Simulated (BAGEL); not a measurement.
# RI-MP2/def2-SVPD (density fitting with qzvpp-jkfit) run of CH4BFO (SMILES OCBF)

What is the energy change on altering one bond length of CH4BFO at RI-MP2/def2-SVPD (density fitting with qzvpp-jkfit)? 

Program for the calculation: BAGEL 1.2.2.

1 further run of the same task is left out (it didn't finish). Runs told in other sessions of the task aren't counted.

**1. The structure to begin with**

The species is CH4BFO (8 atoms), meant as a singlet with charge 0. As SMILES, `OCBF`. The coordinates come from a PBE0-D4/def2-TZVP relaxation. This is one conformer, not always the lowest.

Bond lengths: O1–C2 1.408 Å, C2–B3 1.560 Å, B3–F4 1.317 Å, O1–H5 0.959 Å, C2–H6 1.105 Å, C2–H7 1.105 Å, B3–H8 1.201 Å. Angles: O1–C2–B3 113.4°, C2–B3–F4 121.5°, O1–C2–H6 112.5°, O1–C2–H7 112.5°, B3–C2–H6 106.7°, B3–C2–H7 106.6°, C2–O1–H5 108.9°, C2–B3–H8 120.7°, F4–B3–H8 117.8°, H6–C2–H7 104.5°.

**2. A single-point energy at RI-MP2/def2-SVPD (density fitting with qzvpp-jkfit)**

The input, input.json:

```json
{ "bagel" : [

{
  "title" : "molecule",
  "basis" : "def2-svpd.json",
  "df_basis" : "qzvpp-jkfit",
  "angstrom" : true,
  "geometry" : [
    { "atom" : "O", "xyz" : [      -1.240500,       0.762600,      -0.169300 ] },
    { "atom" : "C", "xyz" : [       0.117900,       0.425000,      -0.013600 ] },
    { "atom" : "B", "xyz" : [       0.368600,      -1.112000,       0.076000 ] },
    { "atom" : "F", "xyz" : [      -0.622900,      -1.976700,       0.007200 ] },
    { "atom" : "H", "xyz" : [      -1.319100,       1.717500,      -0.217300 ] },
    { "atom" : "H", "xyz" : [       0.563100,       0.872000,       0.893700 ] },
    { "atom" : "H", "xyz" : [       0.744200,       0.799800,      -0.843400 ] },
    { "atom" : "H", "xyz" : [       1.481000,      -1.545400,       0.210800 ] }
  ]
},

{ "title" : "hf" },

{ "title" : "mp2", "ncore" : 4 }

]}
```

The basis set def2-SVPD is read from a file made from the Basis Set Exchange's data (not shown).

On the command line:

```bash
$ BAGEL_NUM_THREADS=1 BAGEL input.json > input.out
```

Standard output:

```text
* using 1 threads per process

  ===============================================================
  ===============================================================

  *** Geometry ***

  { "atom" : "O", "xyz" : [     -2.344205,      1.441105,     -0.319931 ] },
  { "atom" : "C", "xyz" : [      0.222799,      0.803134,     -0.025700 ] },
  { "atom" : "B", "xyz" : [      0.696553,     -2.101375,      0.143619 ] },
  { "atom" : "F", "xyz" : [     -1.177110,     -3.735422,      0.013606 ] },
  { "atom" : "H", "xyz" : [     -2.492738,      3.245605,     -0.410637 ] },
  { "atom" : "H", "xyz" : [      1.064105,      1.647841,      1.688848 ] },
  { "atom" : "H", "xyz" : [      1.406334,      1.511403,     -1.593795 ] },
  { "atom" : "H", "xyz" : [      2.798684,     -2.920383,      0.398354 ] },

  Number of auxiliary basis functions:      376

  Since a DF basis is specified, we compute 2- and 3-index integrals:
    o Being stored without compression. Storage requirement is 0.042 GB

  Number of basis functions:      118
  Number of electrons      :       32

    * METHOD: MOLECULE                             0.18

  *** RHF ***

  === Nuclear Repulsion ===
   111.2266166748

      * DIIS with orbital gradients will be used.

  === RHF iteration (def2-svpd.json) ===
      0       -238.71814746          0.02154690           0.05
      1       -238.91694427          0.01599493           0.05
      2       -239.04733965          0.00170983           0.05
      3       -239.04947034          0.00042845           0.05
      4       -239.04958336          0.00012048           0.05
      5       -239.04959546          0.00002773           0.05
      6       -239.04959625          0.00000803           0.05
      7       -239.04959631          0.00000259           0.05
      8       -239.04959631          0.00000108           0.05
      9       -239.04959632          0.00000025           0.05
     10       -239.04959632          0.00000010           0.05
     11       -239.04959632          0.00000003           0.05
     12       -239.04959632          0.00000001           0.05
    * SCF iteration converged.

    * Permanent dipole moment:
           (   -0.780560,    -0.908665,    -0.043973) a.u.

    * METHOD: HF                                   0.81

  *** RHF ***

  === Nuclear Repulsion ===
   111.2266166748

      * DIIS with orbital gradients will be used.

  === RHF iteration (def2-svpd.json) ===
      0       -239.04959632          0.00000000           0.05
    * SCF iteration converged.

    * Permanent dipole moment:
           (   -0.780560,    -0.908665,    -0.043973) a.u.

  === DF-MP2 calculation ===

    * freezing 4 orbitals
    * 3-index integral transformation done
    * assembly done

      MP2 correlation energy:   -0.6201973894      0.05

      MP2 total energy:       -239.6697937049

    * METHOD: MP2                                  0.16

  ===============================================================
```

It took 1.3 s on 1 thread of Arm Neoverse V1, shared host; peak memory 0.12 GiB.

**3. The distorted shape, same level**

The input, input.json:

```json
{ "bagel": [

{
  "title": "molecule",
  "basis": "def2-svpd.json",
  "df_basis": "qzvpp-jkfit",
  "angstrom": true,
  "geometry": [
    { "atom": "O", "xyz": [      -1.216922,       0.476160,      -0.154902 ] },
    { "atom": "C", "xyz": [       0.141478,       0.138560,       0.000798 ] },
    { "atom": "B", "xyz": [       0.392178,      -1.398440,       0.090398 ] },
    { "atom": "F", "xyz": [      -0.599322,      -2.263140,       0.021598 ] },
    { "atom": "H", "xyz": [      -1.319100,       1.717500,      -0.217300 ] },
    { "atom": "H", "xyz": [       0.586678,       0.585560,       0.908098 ] },
    { "atom": "H", "xyz": [       0.767778,       0.513360,      -0.829002 ] },
    { "atom": "H", "xyz": [       1.504578,      -1.831840,       0.225198 ] }
  ]
},

{
  "title": "hf",
  "charge": 0
},

{
  "title": "mp2",
  "charge": 0,
  "ncore": 4
}

]}
```

The basis set def2-SVPD is read from a file made from the Basis Set Exchange's data (not shown).

On the command line:

```bash
$ BAGEL_NUM_THREADS=1 BAGEL input.json > input.out
```

Standard output:

```text
* using 1 threads per process

  ===============================================================
  ===============================================================

  *** Geometry ***

  { "atom" : "O", "xyz" : [     -2.299649,      0.899812,     -0.292722 ] },
  { "atom" : "C", "xyz" : [      0.267355,      0.261840,      0.001508 ] },
  { "atom" : "B", "xyz" : [      0.741109,     -2.642669,      0.170827 ] },
  { "atom" : "F", "xyz" : [     -1.132554,     -4.276715,      0.040814 ] },
  { "atom" : "H", "xyz" : [     -2.492738,      3.245605,     -0.410637 ] },
  { "atom" : "H", "xyz" : [      1.108661,      1.106548,      1.716057 ] },
  { "atom" : "H", "xyz" : [      1.450890,      0.970110,     -1.566587 ] },
  { "atom" : "H", "xyz" : [      2.843240,     -3.461676,      0.425563 ] },

  Number of auxiliary basis functions:      376

  Since a DF basis is specified, we compute 2- and 3-index integrals:
    o Being stored without compression. Storage requirement is 0.042 GB

  Number of basis functions:      118
  Number of electrons      :       32

    * METHOD: MOLECULE                             0.18

  *** RHF ***

  === Nuclear Repulsion ===
   109.8632506546

      * DIIS with orbital gradients will be used.

  === RHF iteration (def2-svpd.json) ===
      0       -238.64231701          0.02191696           0.05
      1       -238.82969691          0.01773148           0.05
      2       -238.99056563          0.00191952           0.05
      3       -238.99330835          0.00070742           0.05
      4       -238.99365101          0.00021254           0.05
      5       -238.99369361          0.00007529           0.05
      6       -238.99369904          0.00002712           0.05
      7       -238.99370009          0.00000688           0.05
      8       -238.99370014          0.00000273           0.05
      9       -238.99370014          0.00000119           0.05
     10       -238.99370014          0.00000046           0.05
     11       -238.99370015          0.00000020           0.05
     12       -238.99370015          0.00000008           0.05
     13       -238.99370015          0.00000003           0.05
     14       -238.99370015          0.00000001           0.05
     15       -238.99370015          0.00000001           0.05
    * SCF iteration converged.

    * Permanent dipole moment:
           (   -0.770592,    -0.994906,    -0.039333) a.u.

    * METHOD: HF                                   0.96

  *** RHF ***

  === Nuclear Repulsion ===
   109.8632506546

      * DIIS with orbital gradients will be used.

  === RHF iteration (def2-svpd.json) ===
      0       -238.99370015          0.00000000           0.05
    * SCF iteration converged.

    * Permanent dipole moment:
           (   -0.770591,    -0.994906,    -0.039333) a.u.

  === DF-MP2 calculation ===

    * freezing 4 orbitals
    * 3-index integral transformation done
    * assembly done

      MP2 correlation energy:   -0.6337235735      0.05

      MP2 total energy:       -239.6274237186

    * METHOD: MP2                                  0.17

  ===============================================================
```

It took 1.4 s on 1 thread of Arm Neoverse V1, shared host; peak memory 0.12 GiB.

**4. What came out**

Level: RI-MP2/def2-SVPD (density fitting with qzvpp-jkfit), 4 core orbitals frozen.

| quantity | value |
| --- | --- |
| first shape: total energy | -239.66979 Eh |
| first shape: correlation energy (4 core orbitals frozen) | -620.2 mEh |
| distorted shape: total energy | -239.62742 Eh |
| distorted shape: correlation energy (4 core orbitals frozen) | -633.7 mEh |
| energy change with the O1–H5 bond stretched from 0.959 to 1.247 Å | 1.153 eV |

What this shows: With the O1–H5 bond stretched from 0.959 to 1.247 Å the energy rises by 1.15 eV (27 kcal/mol). The first shape isn't relaxed at this level, so the change isn't measured from a minimum.
